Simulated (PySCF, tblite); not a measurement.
# C₇H₇N: Lewis adducts, NMR shifts

What do calculations give for the Lewis adducts, NMR shifts of C₇H₇N (`C=Nc1ccccc1`)?

Computed with tblite 0.8.0 and PySCF 2.14.0 and routines of our own; the level stands in each step. Atoms count from 0.

### Step 1. The system as given

15 atoms, charge 0, multiplicity 1; geometry from: start built from the parent or by distance geometry.

### Step 2. Optimising the geometry with GFN2-xTB

Job settings and geometry (Å):

```
{"job": {"kind": "relax", "xc": "GFN2-xTB", "basis": "xTB"}, "charge": 0, "multiplicity": 1}
C     -2.746300    -0.076400     0.205100
N     -1.972600     0.593400    -0.614800
C     -0.555300     0.316900    -0.341500
C     -0.030000    -0.913600    -0.598800
C      1.305300    -1.217700    -0.339300
C      2.095600    -0.218400     0.111900
C      1.570900     1.050300     0.347700
C      0.251100     1.341700     0.138200
H     -3.816500    -0.002300     0.166000
H     -2.366100    -0.743600     0.985800
H     -0.723900    -1.701800    -0.965800
H      1.735900    -2.194400    -0.529600
H      3.145600    -0.369200     0.336100
H      2.259900     1.799400     0.725200
H     -0.162500     2.351400     0.329900
```

On the command line:

```
OMP_NUM_THREADS=1 python redox_run.py task.json out
```

One launch serves the whole session: the jobs run in the order shown.

What it wrote:

```text
step      E/eV     max force
  0    -582.74123    3.893
  1    -582.92882    3.365
  2    -583.00524    1.011
  3    -583.02949    0.559
  4    -583.05150    0.387
  5    -583.06783    0.412
  6    -583.08101    0.327
  7    -583.08693    0.256
  8    -583.09075    0.242
  9    -583.09405    0.227
 10    -583.09719    0.216
 11    -583.10017    0.139
 12    -583.10347    0.165
 13    -583.10773    0.164
 14    -583.11275    0.214
 15    -583.11751    0.228
 16    -583.12184    0.155
 17    -583.12563    0.164
 18    -583.12822    0.139
 19    -583.13012    0.128
 20    -583.13181    0.098
 21    -583.13331    0.105
 22    -583.13467    0.100
 23    -583.13613    0.105
 24    -583.13802    0.124
 25    -583.14032    0.126
 26    -583.14247    0.113
 27    -583.14408    0.120
 28    -583.14540    0.096
 29    -583.14662    0.091
 30    -583.14777    0.089
 31    -583.14884    0.071
 32    -583.14978    0.105
 33    -583.15062    0.062
 34    -583.15132    0.061
 35    -583.15184    0.057
 36    -583.15225    0.058
 37    -583.15263    0.055
 38    -583.15292    0.037
 39    -583.15313    0.032
 40    -583.15332    0.040
 41    -583.15356    0.049
 42    -583.15387    0.045
 43    -583.15418    0.046
 44    -583.15443    0.047
 45    -583.15467    0.045
 46    -583.15494    0.040
 47    -583.15522    0.039
 48    -583.15544    0.032
 49    -583.15558    0.033
 50    -583.15571    0.037
 51    -583.15585    0.033
 52    -583.15596    0.022
 53    -583.15603    0.022
 54    -583.15608    0.020
 55    -583.15615    0.019
 56    -583.15624    0.021
 57    -583.15632    0.021
 58    -583.15638    0.020
 59    -583.15644    0.020
 60    -583.15652    0.024
 61    -583.15664    0.023
 62    -583.15677    0.034
 63    -583.15690    0.036
 64    -583.15699    0.027
 65    -583.15706    0.023
 66    -583.15711    0.017
 67    -583.15715    0.017
 68    -583.15718    0.015
 69    -583.15722    0.014
 70    -583.15724    0.011
 71    -583.15725    0.008
```

Step by step: (not every step is listed)

| step | energy from step 0 (eV) | largest force (eV/Å) |
| --- | --- | --- |
| 0 | 0.0000 | 3.8925 |
| 1 | -0.1876 | 3.3653 |
| 2 | -0.2640 | 1.0114 |
| 3 | -0.2883 | 0.5589 |
| 4 | -0.3103 | 0.3866 |
| 5 | -0.3266 | 0.4121 |
| 6 | -0.3398 | 0.3274 |
| 7 | -0.3457 | 0.2561 |
| 8 | -0.3495 | 0.2417 |
| 13 | -0.3665 | 0.1636 |
| 18 | -0.3870 | 0.1389 |
| 23 | -0.3949 | 0.1049 |
| 28 | -0.4042 | 0.0960 |
| 33 | -0.4094 | 0.0625 |
| 38 | -0.4117 | 0.0369 |
| 43 | -0.4130 | 0.0461 |
| 48 | -0.4142 | 0.0320 |
| 53 | -0.4148 | 0.0216 |
| 58 | -0.4152 | 0.0203 |
| 63 | -0.4157 | 0.0359 |
| 66 | -0.4159 | 0.0167 |
| 67 | -0.4159 | 0.0168 |
| 68 | -0.4160 | 0.0150 |
| 69 | -0.4160 | 0.0136 |
| 70 | -0.4160 | 0.0106 |
| 71 | -0.4160 | 0.0075 |

Distances of close pairs at the start and the end, largest changes first:

| bond | before (Å) | after (Å) | change (Å) |
| --- | --- | --- | --- |
| N1–C2 | 1.470 | 1.385 | -0.085 |
| C0–N1 | 1.311 | 1.254 | -0.057 |
| C4–C5 | 1.352 | 1.385 | +0.033 |
| C2–C3 | 1.362 | 1.395 | +0.033 |
| C3–H10 | 1.112 | 1.081 | -0.031 |
| C7–H14 | 1.108 | 1.079 | -0.029 |
| C6–C7 | 1.368 | 1.380 | +0.013 |
| C3–C4 | 1.394 | 1.382 | -0.012 |

The end geometry stands in the next job.

### Step 3. Infrared spectrum with GFN2-xTB

Job settings and geometry (Å):

```
{"job": {"kind": "ir", "xc": "GFN2-xTB", "basis": "xTB"}, "charge": 0, "multiplicity": 1}
C     -2.832910    -0.117199     0.130026
N     -1.908062     0.603564    -0.314662
C     -0.565076     0.307079    -0.154785
C     -0.047212    -0.960529    -0.423130
C      1.312944    -1.187531    -0.331841
C      2.168566    -0.165396     0.043064
C      1.658663     1.095912     0.310758
C      0.304673     1.339425     0.198665
H     -3.852529     0.169120    -0.085934
H     -2.687567    -1.012092     0.743327
H     -0.717156    -1.751750    -0.729275
H      1.706257    -2.169848    -0.550665
H      3.230047    -0.348571     0.119212
H      2.324284     1.896433     0.598805
H     -0.103748     2.317360     0.402611
```

What it wrote:

```text
mode    cm-1     km/mol
  1     113.5      7.64
  2     157.3      8.38
  3     251.8      3.82
  4     363.1      8.13
  5     372.8      1.63
  6     463.3      1.97
  7     540.5      2.80
  8     586.9      0.28
  9     654.1      1.14
 10     698.5     12.02
 11     779.4     28.47
 12     800.7      7.91
 13     868.4      2.08
 14     890.9      1.38
 15     923.7      0.13
 16     928.2      0.05
 17     974.3     11.19
 18     983.3      0.44
 19    1078.6      0.04
 20    1112.8      1.30
 21    1137.2      8.47
 22    1179.4      2.13
 23    1183.8      4.59
 24    1237.0     30.32
 25    1276.9      3.31
 26    1320.3      0.34
 27    1422.0      3.67
 28    1435.3      1.23
 29    1465.8      7.47
 30    1574.9      2.10
 31    1592.2      7.90
 32    1732.2     28.70
 33    2885.4     90.91
 34    3064.9     29.66
 35    3069.4      5.70
 36    3076.3      0.66
 37    3080.8     68.87
 38    3091.3     67.29
 39    3099.3     26.79
ZPE 307.838  H(298)-E 328.255  G(298)-E 226.916 kJ/mol  S 339.89 J/(mol K)
```

The strongest bands and the atoms that carry them (share of the mass-weighted mode):

| cm⁻¹ | km/mol | atoms |
| --- | --- | --- |
| 779 | 28.5 | C2 23 %, H12 18 % |
| 1237 | 30.3 | C2 40 %, H13 15 %, N1 12 % |
| 1732 | 28.7 | C0 48 %, N1 48 % |
| 2885 | 90.9 | H9 93 % |
| 3065 | 29.7 | H8 91 % |
| 3081 | 68.9 | H11 31 %, H10 29 %, H13 27 % |
| 3091 | 67.3 | H12 52 %, H11 16 %, H14 15 % |
| 3099 | 26.8 | H14 71 %, H13 13 % |

### Step 4. Geometry optimisation at PBE0-D3(BJ)/ma-def2-SVP

The job, as its differences from that of step 3:

```diff
@@ -1,2 +1,2 @@
-{"job": {"kind": "ir", "xc": "GFN2-xTB", "basis": "xTB"}, "charge": 0, "multiplicity": 1}
+{"job": {"xc": "PBE0", "basis": "ma-def2-SVP", "d3": "d3bj", "grid": 1, "kind": "geom"}, "charge": 0, "multiplicity": 1}
 C     -2.832910    -0.117199     0.130026
```

What it wrote:

```text
step   0  E = -325.07902595  max force = 0.013235
step   1  E = -325.08122591  max force = 0.001397
step   2  E = -325.08126817  max force = 0.000345
step   3  E = -325.08127262  max force = 0.000073
optimisation converged
```

Wall time 46 s (1 thread of Arm Neoverse V1, shared host); peak memory 0.71 GiB.

Step by step:

| step | energy from step 0 (eV) | largest force component (eV/Å) |
| --- | --- | --- |
| 0 | 0.0000 | 0.6806 |
| 1 | -0.0599 | 0.0718 |
| 2 | -0.0610 | 0.0177 |
| 3 | -0.0611 | 0.0038 |

Close pairs (by a distance rule), those that changed most:

| bond | before (Å) | after (Å) | change (Å) |
| --- | --- | --- | --- |
| C0–H8 | 1.081 | 1.098 | +0.017 |
| N1–C2 | 1.385 | 1.401 | +0.016 |
| C7–H14 | 1.079 | 1.092 | +0.013 |
| C6–H13 | 1.080 | 1.093 | +0.013 |
| C5–H12 | 1.080 | 1.092 | +0.013 |
| C4–H11 | 1.081 | 1.093 | +0.012 |
| C0–H9 | 1.095 | 1.107 | +0.012 |
| C0–N1 | 1.254 | 1.266 | +0.012 |

The end geometry stands in the next job.

| at the end point | value |
| --- | --- |
| point group (found at 0.08 Å tolerance) | C1 |
| rotational constants (GHz, main isotopes) | 5.163, 1.633, 1.270 |
| dipole moment (D) | 1.56 |

### Step 5. Single point (C₇H₇N): wB97X-D3(BJ)/ma-def2-SVP

Geometry: PBE0-D3(BJ)/ma-def2-SVP.

Job settings and geometry (Å):

```
{"job": {"kind": "sp", "xc": "wB97X", "basis": "ma-def2-SVP", "d3": "d3bj", "grid": 2}, "charge": 0, "multiplicity": 1}
C     -2.820205    -0.130956     0.123666
N     -1.933258     0.655509    -0.321655
C     -0.575257     0.340563    -0.184398
C     -0.069829    -0.943621    -0.438031
C      1.293854    -1.198313    -0.306280
C      2.166423    -0.182968     0.083755
C      1.668309     1.099593     0.323509
C      0.311223     1.366431     0.172751
H     -3.879511     0.113000    -0.031942
H     -2.586961    -1.059562     0.679125
H     -0.747213    -1.733942    -0.770339
H      1.678430    -2.199218    -0.517783
H      3.234810    -0.386098     0.186457
H      2.347412     1.903503     0.617933
H     -0.089144     2.368764     0.337865
```

What it wrote:

```text
coarse grid: 13008 points
cycle   1  E = -325.5301649381  dE =  1.640e+00  |g| = 3.490e-01  |ddm| = 8.690e+00
cycle   2  E = -325.5519249200  dE = -2.176e-02  |g| = 2.929e-01  |ddm| = 1.736e+00
cycle   3  E = -325.5693287738  dE = -1.740e-02  |g| = 6.202e-02  |ddm| = 5.246e-01
cycle   4  E = -325.5702349124  dE = -9.061e-04  |g| = 2.882e-02  |ddm| = 2.212e-01
cycle   5  E = -325.5704400799  dE = -2.052e-04  |g| = 5.960e-03  |ddm| = 7.428e-02
cycle   6  E = -325.5704524362  dE = -1.236e-05  |g| = 2.119e-03  |ddm| = 2.111e-02
cycle   7  E = -325.5704542147  dE = -1.779e-06  |g| = 8.783e-04  |ddm| = 7.262e-03
final grid: 127056 points
cycle   8  E = -325.6038045887  dE = -1.497e-05  |g| = 1.912e-03  |ddm| = 7.969e-02
cycle   9  E = -325.6038052833  dE = -6.946e-07  |g| = 1.291e-03  |ddm| = 1.294e-02
cycle  10  E = -325.6038056999  dE = -4.166e-07  |g| = 2.502e-04  |ddm| = 3.185e-03
cycle  11  E = -325.6038057153  dE = -1.545e-08  |g| = 1.694e-04  |ddm| = 1.168e-03
cycle  12  E = -325.6038057229  dE = -7.591e-09  |g| = 2.862e-05  |ddm| = 4.474e-04
converged SCF energy = -325.6038057229
```

Run time: 9 s. Hardware: 1 thread of Arm Neoverse V1, shared host; peak memory 0.91 GiB.

### Step 6. Optimising the geometry with GFN2-xTB

This step treats C7H8N−, `C[N-]c1ccccc1`.

Job settings and geometry (Å):

```
{"job": {"kind": "relax", "xc": "GFN2-xTB", "basis": "xTB"}, "charge": -1, "multiplicity": 1}
C     -2.804000    -0.137100     0.118400
N     -1.944000     0.664200    -0.344700
C     -0.557800     0.333000    -0.181200
C     -0.072300    -0.929000    -0.458600
C      1.290600    -1.202200    -0.294900
C      2.155400    -0.184700     0.075000
C      1.668700     1.105400     0.312500
C      0.322700     1.375400     0.177800
H     -3.870500     0.106200    -0.033200
H     -2.596300    -1.062200     0.684400
H     -0.754100    -1.737900    -0.777200
H      1.670000    -2.205900    -0.517900
H      3.223600    -0.383800     0.203100
H      2.354800     1.901600     0.609100
H     -0.096600     2.385700     0.338400
H     -2.735600     0.455700     1.074900
```

What it wrote:

```text
step      E/eV     max force
  0    -599.68147   13.534
  1    -601.02413    5.849
  2    -601.50870    2.556
  3    -601.78153    1.967
  4    -601.97746    1.249
  5    -602.04268    0.943
  6    -602.09630    0.630
  7    -602.11348    0.656
  8    -602.14378    0.610
  9    -602.18767    0.904
 10    -602.24972    0.824
 11    -602.28992    0.803
 12    -602.31902    0.471
 13    -602.34261    0.399
 14    -602.36117    0.431
 15    -602.38899    0.526
 16    -602.41855    0.623
 17    -602.45365    0.541
 18    -602.48138    0.421
 19    -602.49896    0.356
 20    -602.51255    0.283
 21    -602.52525    0.241
 22    -602.54075    0.249
 23    -602.54806    0.226
 24    -602.55497    0.161
 25    -602.55901    0.146
 26    -602.56370    0.220
 27    -602.56894    0.184
 28    -602.57439    0.177
 29    -602.57875    0.188
 30    -602.58230    0.138
 31    -602.58555    0.152
 32    -602.58879    0.151
 33    -602.59219    0.169
 34    -602.59586    0.137
 35    -602.59957    0.129
 36    -602.60302    0.146
 37    -602.60635    0.151
 38    -602.60986    0.172
 39    -602.61394    0.155
 40    -602.61760    0.118
 41    -602.61999    0.137
 42    -602.62186    0.137
 43    -602.62386    0.110
 44    -602.62605    0.114
 45    -602.62795    0.109
 46    -602.62939    0.085
 47    -602.63068    0.100
 48    -602.63206    0.106
 49    -602.63332    0.074
 50    -602.63417    0.066
 51    -602.63476    0.058
 52    -602.63528    0.082
 53    -602.63577    0.063
 54    -602.63607    0.030
 55    -602.63620    0.027
 56    -602.63630    0.035
 57    -602.63642    0.035
 58    -602.63654    0.029
 59    -602.63667    0.029
 60    -602.63679    0.025
 61    -602.63694    0.028
 62    -602.63709    0.033
 63    -602.63724    0.034
 64    -602.63739    0.030
 65    -602.63760    0.040
 66    -602.63788    0.052
 67    -602.63823    0.047
 68    -602.63865    0.055
 69    -602.63926    0.074
 70    -602.64039    0.110
 71    -602.64217    0.163
 72    -602.64408    0.246
 73    -602.63905    0.468
 74    -602.65016    0.138
 75    -602.65243    0.096
 76    -602.65514    0.170
 77    -602.65651    0.142
 78    -602.66209    0.157
 79    -602.66606    0.162
 80    -602.67000    0.148
 81    -602.67315    0.179
 82    -602.67865    0.347
 83    -602.68215    0.310
 84    -602.68836    0.147
 85    -602.69164    0.140
 86    -602.69639    0.168
 87    -602.70048    0.164
 88    -602.70329    0.133
 89    -602.70454    0.106
 90    -602.70585    0.076
 91    -602.70663    0.067
 92    -602.70757    0.076
 93    -602.70805    0.076
 94    -602.70874    0.054
 95    -602.70903    0.035
 96    -602.70923    0.029
 97    -602.70941    0.026
 98    -602.70957    0.024
 99    -602.70967    0.019
100    -602.70972    0.015
101    -602.70974    0.017
102    -602.70976    0.018
103    -602.70979    0.016
104    -602.70981    0.014
105    -602.70984    0.014
106    -602.70987    0.012
107    -602.70990    0.014
108    -602.70993    0.013
109    -602.70995    0.013
110    -602.70998    0.010
111    -602.71000    0.010
```

Along the way: (not every step is listed)

| step | energy from step 0 (eV) | largest force (eV/Å) |
| --- | --- | --- |
| 0 | 0.0000 | 13.5336 |
| 1 | -1.3427 | 5.8494 |
| 2 | -1.8272 | 2.5557 |
| 3 | -2.1001 | 1.9671 |
| 4 | -2.2960 | 1.2491 |
| 5 | -2.3612 | 0.9428 |
| 6 | -2.4148 | 0.6303 |
| 7 | -2.4320 | 0.6560 |
| 8 | -2.4623 | 0.6098 |
| 17 | -2.7722 | 0.5407 |
| 26 | -2.8822 | 0.2199 |
| 35 | -2.9181 | 0.1287 |
| 44 | -2.9446 | 0.1139 |
| 53 | -2.9543 | 0.0633 |
| 62 | -2.9556 | 0.0331 |
| 71 | -2.9607 | 0.1627 |
| 80 | -2.9885 | 0.1476 |
| 89 | -3.0231 | 0.1065 |
| 98 | -3.0281 | 0.0238 |
| 106 | -3.0284 | 0.0124 |
| 107 | -3.0284 | 0.0142 |
| 108 | -3.0285 | 0.0132 |
| 109 | -3.0285 | 0.0128 |
| 110 | -3.0285 | 0.0099 |
| 111 | -3.0285 | 0.0100 |

Distances of close pairs at the start and the end, largest changes first:

| bond | before (Å) | after (Å) | change (Å) |
| --- | --- | --- | --- |
| C0–N1 | 1.263 | 1.430 | +0.167 |
| N1–C2 | 1.435 | 1.319 | -0.116 |
| C2–C3 | 1.380 | 1.432 | +0.052 |
| C0–H15 | 1.127 | 1.098 | -0.029 |
| C3–C4 | 1.400 | 1.373 | -0.027 |
| C7–H14 | 1.106 | 1.084 | -0.022 |
| C3–H10 | 1.105 | 1.085 | -0.020 |
| C2–C7 | 1.411 | 1.429 | +0.018 |

The final coordinates are the input of the step that follows.

### Step 7. Infrared spectrum with GFN2-xTB

Job settings and geometry (Å):

```
{"job": {"kind": "ir", "xc": "GFN2-xTB", "basis": "xTB"}, "charge": -1, "multiplicity": 1}
C     -2.865996    -0.134762     0.255317
N     -1.825783     0.834252     0.409356
C     -0.581152     0.450833     0.203210
C     -0.125855    -0.854731    -0.169855
C      1.205350    -1.133541    -0.356285
C      2.184033    -0.161091    -0.192130
C      1.776516     1.122527     0.170221
C      0.455451     1.422041     0.361310
H     -2.937160    -0.556415    -0.767771
H     -2.779962    -0.997499     0.946639
H     -0.849312    -1.650943    -0.310176
H      1.504955    -2.143353    -0.638512
H      3.232966    -0.393654    -0.343805
H      2.528970     1.898518     0.304090
H      0.155187     2.424103     0.643711
H     -3.823520     0.358043     0.470391
```

What it wrote:

```text
mode    cm-1     km/mol
  1     125.6      0.09
  2     191.3      1.30
  3     237.6      3.29
  4     239.0     10.29
  5     381.5      0.13
  6     434.7      0.37
  7     458.7      0.15
  8     540.2      6.06
  9     583.2      0.02
 10     639.5      5.83
 11     718.4     21.44
 12     766.5      6.59
 13     809.1      4.28
 14     824.7      1.27
 15     898.4      0.04
 16     902.7      0.11
 17     949.8     17.23
 18    1067.2     19.54
 19    1070.8      2.43
 20    1072.6      2.91
 21    1105.4      3.50
 22    1151.7      5.84
 23    1178.8      1.89
 24    1208.6     17.11
 25    1281.2      4.91
 26    1347.0     12.09
 27    1378.8    307.00
 28    1420.1     11.08
 29    1476.5     94.99
 30    1514.8      4.35
 31    1516.3      7.72
 32    1518.5      0.34
 33    1548.0    132.16
 34    1631.3    437.23
 35    2695.0    207.36
 36    2737.1    207.06
 37    2889.6    243.67
 38    2934.1    187.49
 39    2951.8    130.92
 40    2998.3    331.19
 41    3015.2    211.27
 42    3031.8     69.71
ZPE 331.611  H(298)-E 352.958  G(298)-E 250.035 kJ/mol  S 345.21 J/(mol K)
```

Which atoms move in the most intense modes:

| cm⁻¹ | km/mol | atoms |
| --- | --- | --- |
| 1379 | 307.0 | H9 16 %, H8 16 %, H15 11 % |
| 1631 | 437.2 | C7 22 %, C6 20 %, C2 17 %, C3 16 % |
| 2695 | 207.4 | H9 46 %, H8 45 % |
| 2737 | 207.1 | H8 47 %, H9 46 % |
| 2890 | 243.7 | H15 91 % |
| 2934 | 187.5 | H11 88 % |
| 2998 | 331.2 | H12 76 % |
| 3015 | 211.3 | H10 76 % |

### Step 8. Geometry optimisation at PBE0-D3(BJ)/ma-def2-SVP

This step treats C₇H₈N−, `C[N-]c1ccccc1`.

The job, as its differences from that of step 7:

```diff
@@ -1,2 +1,2 @@
-{"job": {"kind": "ir", "xc": "GFN2-xTB", "basis": "xTB"}, "charge": -1, "multiplicity": 1}
+{"job": {"xc": "PBE0", "basis": "ma-def2-SVP", "d3": "d3bj", "grid": 1, "kind": "geom"}, "charge": -1, "multiplicity": 1}
 C     -2.865996    -0.134762     0.255317
```

What it wrote:

```text
step   0  E = -325.71346529  max force = 0.012779
step   1  E = -325.71574562  max force = 0.003651
step   2  E = -325.71578274  max force = 0.000545
step   3  E = -325.71578383  max force = 0.000029
optimisation converged
```

It took 50 s on 1 thread of Arm Neoverse V1, shared host; peak memory 0.74 GiB.

Step by step:

| step | energy from step 0 (eV) | largest force component (eV/Å) |
| --- | --- | --- |
| 0 | 0.0000 | 0.6571 |
| 1 | -0.0621 | 0.1877 |
| 2 | -0.0631 | 0.0280 |
| 3 | -0.0631 | 0.0015 |

Close pairs (by a distance rule), those that changed most:

| bond | before (Å) | after (Å) | change (Å) |
| --- | --- | --- | --- |
| C3–C4 | 1.373 | 1.393 | +0.020 |
| C5–C6 | 1.395 | 1.411 | +0.016 |
| C2–C7 | 1.429 | 1.444 | +0.014 |
| C2–C3 | 1.432 | 1.445 | +0.013 |
| C6–C7 | 1.368 | 1.381 | +0.013 |
| C0–H8 | 1.109 | 1.121 | +0.012 |
| C0–H9 | 1.109 | 1.121 | +0.012 |
| C7–H14 | 1.084 | 1.095 | +0.011 |

The final coordinates are the input of the step that follows.

| at the end point | value |
| --- | --- |
| point group (found at 0.08 Å tolerance) | Cs |
| rotational constants (GHz, main isotopes) | 5.035, 1.569, 1.205 |

### Step 9. Single point (C₇H₈N−): wB97X-D3(BJ)/ma-def2-SVP

Geometry: PBE0-D3(BJ)/ma-def2-SVP.

Job settings and geometry (Å):

```
{"job": {"kind": "sp", "xc": "wB97X", "basis": "ma-def2-SVP", "d3": "d3bj", "grid": 2}, "charge": -1, "multiplicity": 1}
C     -2.851882    -0.152545     0.242956
N     -1.861009     0.852212     0.411360
C     -0.603062     0.481568     0.212006
C     -0.146361    -0.838699    -0.158399
C      1.203374    -1.126986    -0.345773
C      2.201039    -0.159610    -0.187862
C      1.787521     1.139778     0.174454
C      0.455725     1.450886     0.365948
H     -2.888992    -0.596592    -0.785435
H     -2.740258    -1.030916     0.930055
H     -0.877060    -1.639064    -0.297281
H      1.486882    -2.149580    -0.626858
H      3.257212    -0.399570    -0.338164
H      2.540028     1.926873     0.308752
H      0.152934     2.464488     0.646957
H     -3.857859     0.265160     0.435861
```

What it wrote:

```text
coarse grid: 13624 points
cycle   1  E = -326.1243747009  dE =  1.472e+00  |g| = 5.189e-01  |ddm| = 9.508e+00
cycle   2  E = -326.1402285692  dE = -1.585e-02  |g| = 5.463e-01  |ddm| = 7.984e+00
cycle   3  E = -326.2070020152  dE = -6.677e-02  |g| = 7.695e-02  |ddm| = 5.060e+00
cycle   4  E = -326.2084747989  dE = -1.473e-03  |g| = 3.769e-02  |ddm| = 2.791e-01
cycle   5  E = -326.2088940944  dE = -4.193e-04  |g| = 4.802e-03  |ddm| = 1.996e-01
cycle   6  E = -326.2089154503  dE = -2.136e-05  |g| = 2.479e-03  |ddm| = 6.316e-02
cycle   7  E = -326.2089203611  dE = -4.911e-06  |g| = 1.315e-03  |ddm| = 3.795e-02
final grid: 132424 points
cycle   8  E = -326.2423836449  dE = -1.830e-05  |g| = 2.309e-03  |ddm| = 1.023e-01
cycle   9  E = -326.2423847341  dE = -1.089e-06  |g| = 1.632e-03  |ddm| = 1.853e-02
cycle  10  E = -326.2423854305  dE = -6.964e-07  |g| = 2.774e-04  |ddm| = 3.993e-03
cycle  11  E = -326.2423854736  dE = -4.303e-08  |g| = 2.070e-04  |ddm| = 2.358e-03
cycle  12  E = -326.2423854911  dE = -1.755e-08  |g| = 4.835e-05  |ddm| = 1.403e-03
cycle  13  E = -326.2423854956  dE = -4.511e-09  |g| = 2.794e-05  |ddm| = 1.159e-03
converged SCF energy = -326.2423854956
```

Wall time 11 s (1 thread of Arm Neoverse V1, shared host); peak memory 0.92 GiB.

(Continued in part 2 of 3.)
